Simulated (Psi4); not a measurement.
# InCNClF (SMILES N#[C][In]([F])[Cl]) at BLYP/def2-SVP (core potential)

Aim: the energy change on altering one bond length of InCNClF at BLYP/def2-SVP (core potential), from 2 runs. 

Program for the calculation: Psi4 1.11.

## 1. The molecule

InCNClF: 5 atoms, total charge 0, spin state singlet. As SMILES, `N#[C][In]([F])[Cl]`. Geometry: relaxed at PBE0-D4/def2-TZVP.

Bond lengths: N1–C2 1.152 Å, C2–In3 2.082 Å, In3–F4 1.924 Å, In3–Cl5 2.280 Å. Angles: N1–C2–In3 178.9°, C2–In3–F4 118.2°, C2–In3–Cl5 125.8°, F4–In3–Cl5 115.9°.

## 2. A single-point energy at BLYP/def2-SVP (core potential)

The input, run.py:

```python
import psi4

psi4.set_memory(2200000000)
psi4.set_num_threads(1)
psi4.set_output_file('psi4.out', False)

molecule = psi4.geometry("""
0 1
N     -2.63163260     2.74274850     3.11578043
C     -1.47757686     1.48230117     1.76670495
In     0.62436551    -0.73623730    -0.71129291
F      0.82089703    -4.31027632    -0.07502213
Cl     2.75843322     0.68219113    -4.17459398
units bohr
symmetry c1
""")

psi4.set_options({
    'basis': 'def2-SVP',
    'puream': True,
    'e_convergence': 1e-09,
    'd_convergence': 1e-08,
    'scf_type': 'pk',
    'dft_radial_points': 99,
    'dft_spherical_points': 590,
})

result, w = psi4.energy("blyp", molecule=molecule, return_wfn=True)
psi4.oeprop(w, "WIBERG_LOWDIN_INDICES", "QUADRUPOLE", "DIPOLE")
print('E =', round(result, 9))
```

The run is started by

```sh
$ python run.py
```

psi4.out:

```text
[...]
    !!!  WARNING: ECP capability is in beta. Please check occupations closely.  !!!
[...]
  Running in c1 symmetry.
[...]
  Nuclear repulsion =  275.341192991459309
[...]
  Multiplicity = 1
[...]
  Nalpha       = 30
  Nbeta        = 30
[...]
    Number of basis functions: 86
[...]
   @RKS iter   1:  -842.43674503745171   -1.01960e+00   8.54710e-03 ADIIS/DIIS
[...]
   @RKS iter  13:  -842.70854002280862   -1.59162e-12   2.60233e-09 DIIS
[...]
    Orbital Energies [Eh]
    ---------------------
    Doubly Occupied:
       1A   -100.724112     2A    -24.264432     3A    -14.044495
       4A     -9.970887     5A     -9.190223     6A     -7.027073
       7A     -7.019775     8A     -7.018751     9A     -4.553452
      10A     -2.999066    11A     -2.991327    12A     -2.989242
      13A     -1.007124    14A     -0.828464    15A     -0.789553
      16A     -0.762977    17A     -0.758680    18A     -0.756634
      19A     -0.748644    20A     -0.717222    21A     -0.474064
      22A     -0.384677    23A     -0.352748    24A     -0.333227
      25A     -0.325039    26A     -0.322563    27A     -0.321873
      28A     -0.309133    29A     -0.300482    30A     -0.293544
[...]
  @RKS Final Energy:  -842.70854002280862
   => Energetics <=
    Nuclear Repulsion Energy =            275.3411929914593088
    One-Electron Energy =               -1782.7771071377092085
    Two-Electron Energy =                 732.4112078302707687
    DFT Exchange-Correlation Energy =     -67.6838337068296028
    Empirical Dispersion Energy =           0.0000000000000000
    VV10 Nonlocal Energy =                  0.0000000000000000
    Total Energy =                       -842.7085400228086201
[...]
 Multipole Moments:
 ------------------------------------------------------------------------------------
     Multipole            Electronic (a.u.)      Nuclear  (a.u.)        Total (a.u.)
 ------------------------------------------------------------------------------------
 L = 1.  Multiply by 2.5417464519 to convert [e a0] to [Debye]
 Dipole X            :          0.0118561            0.3220593            0.3339154
 Dipole Y            :        -12.0459134           12.0493539            0.0034405
 Dipole Z            :          3.0965775           -3.5816098           -0.4850322
 Magnitude           :                                                    0.5888698
 L = 2.  Multiply by 1.3450342976 to convert [e a0^2] to [Debye ang]
 Quadrupole XX       :       -216.8715976          178.3746133          -38.4969843
 Quadrupole XY       :         66.3172311          -63.3750901            2.9421410
[...]
```

Standard output:

```text
E = -842.708540023
```

Wall time 9.3 s (1 thread of AMD EPYC 7R43 (Zen 3), shared host); peak memory 0.78 GiB.

## 3. The distorted shape, same level

The input, cclfinn.xyz:

```xyz
5
CClFInN
N     -1.575799     1.651488     1.862957
C     -0.781900     0.784400     0.934900
In     0.330400    -0.389600    -0.376400
F      0.434400    -2.280900    -0.039700
Cl     1.459700     0.361000    -2.209100
```

The input, cclfinn.py:

```python
import psi4

psi4.set_memory('2200 MB')
psi4.set_num_threads(1)
psi4.set_output_file('psi4.out', False)

with open('cclfinn.xyz') as f:
    atoms = ''.join(f.readlines()[2:])
geom = psi4.geometry('0 1\n' + atoms + 'symmetry c1\nno_reorient\nno_com')

psi4.set_options({
    'puream': True,
    'e_convergence': 1e-09,
    'd_convergence': 1e-08,
    'scf_type': 'pk',
    'dft_radial_points': 99,
    'dft_spherical_points': 590,
})

e, wfn = psi4.energy('blyp/def2-SVP', return_wfn=True)
psi4.oeprop(wfn, 'QUADRUPOLE', 'DIPOLE', 'LOWDIN_CHARGES', title='BLYP')
print('E =', round(e, 9))
for k, v in sorted(psi4.core.scalar_variables().items()):
    print(f'{k:45s} {v:18.10f}')
```

The run is started by

```sh
$ python cclfinn.py
```

psi4.out:

```text
[...]
    !!!  WARNING: ECP capability is in beta. Please check occupations closely.  !!!
[...]
  Running in c1 symmetry.
[...]
  Nuclear repulsion =  267.285799018435910
[...]
  Multiplicity = 1
[...]
  Nalpha       = 30
  Nbeta        = 30
[...]
    Number of basis functions: 86
[...]
   @RKS iter   1:  -842.36211858933621   -1.30608e+00   8.40768e-03 ADIIS/DIIS
[...]
   @RKS iter  13:  -842.59775040089778   -1.77579e-10   8.24976e-09 DIIS
[...]
    Orbital Energies [Eh]
    ---------------------
    Doubly Occupied:
       1A   -100.724381     2A    -24.264819     3A    -14.108059
       4A    -10.031724     5A     -9.190493     6A     -7.027417
       7A     -7.019993     8A     -7.019006     9A     -4.553310
      10A     -2.998494    11A     -2.991499    12A     -2.989245
      13A     -1.007288    14A     -0.789649    15A     -0.766986
      16A     -0.758459    17A     -0.756231    18A     -0.748625
      19A     -0.722838    20A     -0.717198    21A     -0.499335
      22A     -0.399553    23A     -0.351305    24A     -0.333481
      25A     -0.329011    26A     -0.310022    27A     -0.301283
      28A     -0.293642    29A     -0.278809    30A     -0.275815
[...]
  @RKS Final Energy:  -842.59775040089778
   => Energetics <=
    Nuclear Repulsion Energy =            267.2857990184359096
    One-Electron Energy =               -1766.6539630775214391
    Two-Electron Energy =                 724.2086005947039666
    DFT Exchange-Correlation Energy =     -67.4381869365161890
    Empirical Dispersion Energy =           0.0000000000000000
    VV10 Nonlocal Energy =                  0.0000000000000000
    Total Energy =                       -842.5977504008977803
[...]
 Multipole Moments:
 ------------------------------------------------------------------------------------
     Multipole            Electronic (a.u.)      Nuclear  (a.u.)        Total (a.u.)
 ------------------------------------------------------------------------------------
 L = 1.  Multiply by 2.5417464519 to convert [e a0] to [Debye]
 Dipole X            :        -37.3782496           37.6828529            0.3046034
 Dipole Y            :         11.9525147          -11.9163937            0.0361209
 Dipole Z            :         50.8859278          -51.3368687           -0.4509409
 Magnitude           :                                                    0.5453766
 L = 2.  Multiply by 1.3450342976 to convert [e a0^2] to [Debye ang]
 Quadrupole XX       :       -257.2469425          218.7751810          -38.4717615
 Quadrupole XY       :         90.2379707          -87.7026900            2.5352806
[...]
```

Standard output:

```text
E = -842.597750401
CURRENT ENERGY                                   -842.5977504009
CURRENT REFERENCE ENERGY                         -842.5977504009
DD SOLVATION ENERGY                                 0.0000000000
DFT FUNCTIONAL TOTAL ENERGY                      -842.5977504009
DFT TOTAL ENERGY                                 -842.5977504009
DFT VV10 ENERGY                                     0.0000000000
DFT XC ENERGY                                     -67.4381869365
GRID ELECTRONS ALPHA                               29.9999990227
GRID ELECTRONS BETA                                29.9999990227
GRID ELECTRONS TOTAL                               59.9999980453
NUCLEAR REPULSION ENERGY                          267.2857990184
ONE-ELECTRON ENERGY                             -1766.6539630775
PCM POLARIZATION ENERGY                             0.0000000000
PE ENERGY                                           0.0000000000
SCF ITERATION ENERGY                             -842.5977504009
SCF ITERATIONS                                     13.0000000000
SCF TOTAL ENERGY                                 -842.5977504009
TWO-ELECTRON ENERGY                               724.2086005947
XC GRID RADIAL POINTS                              99.0000000000
XC GRID SPHERICAL POINTS                          590.0000000000
XC GRID TOTAL POINTS                           279490.0000000000
```

It took 9.3 s on 1 thread of AMD EPYC 7R43 (Zen 3), shared host; peak memory 0.78 GiB.

## 4. What came out

Level: BLYP/def2-SVP (core potential).

| quantity | value |
| --- | --- |
| first shape: total energy | -842.70854 Eh |
| first shape: dipole moment | 1.50 D |
| first shape: HOMO energy | -7.99 eV |
| first shape: LUMO energy | -3.35 eV |
| first shape: HOMO–LUMO gap | 4.64 eV |
| distorted shape: total energy | -842.59775 Eh |
| distorted shape: dipole moment | 1.39 D |
| distorted shape: HOMO energy | -7.51 eV |
| distorted shape: LUMO energy | -3.99 eV |
| distorted shape: HOMO–LUMO gap | 3.52 eV |
| energy change with the N1–C2 bond stretched from 1.152 to 1.498 Å | 3.015 eV |

In words: With the N1–C2 bond stretched from 1.152 to 1.498 Å the energy rises by 3.01 eV (291 kJ/mol). The first shape isn't relaxed at this level, so the change isn't measured from a minimum.
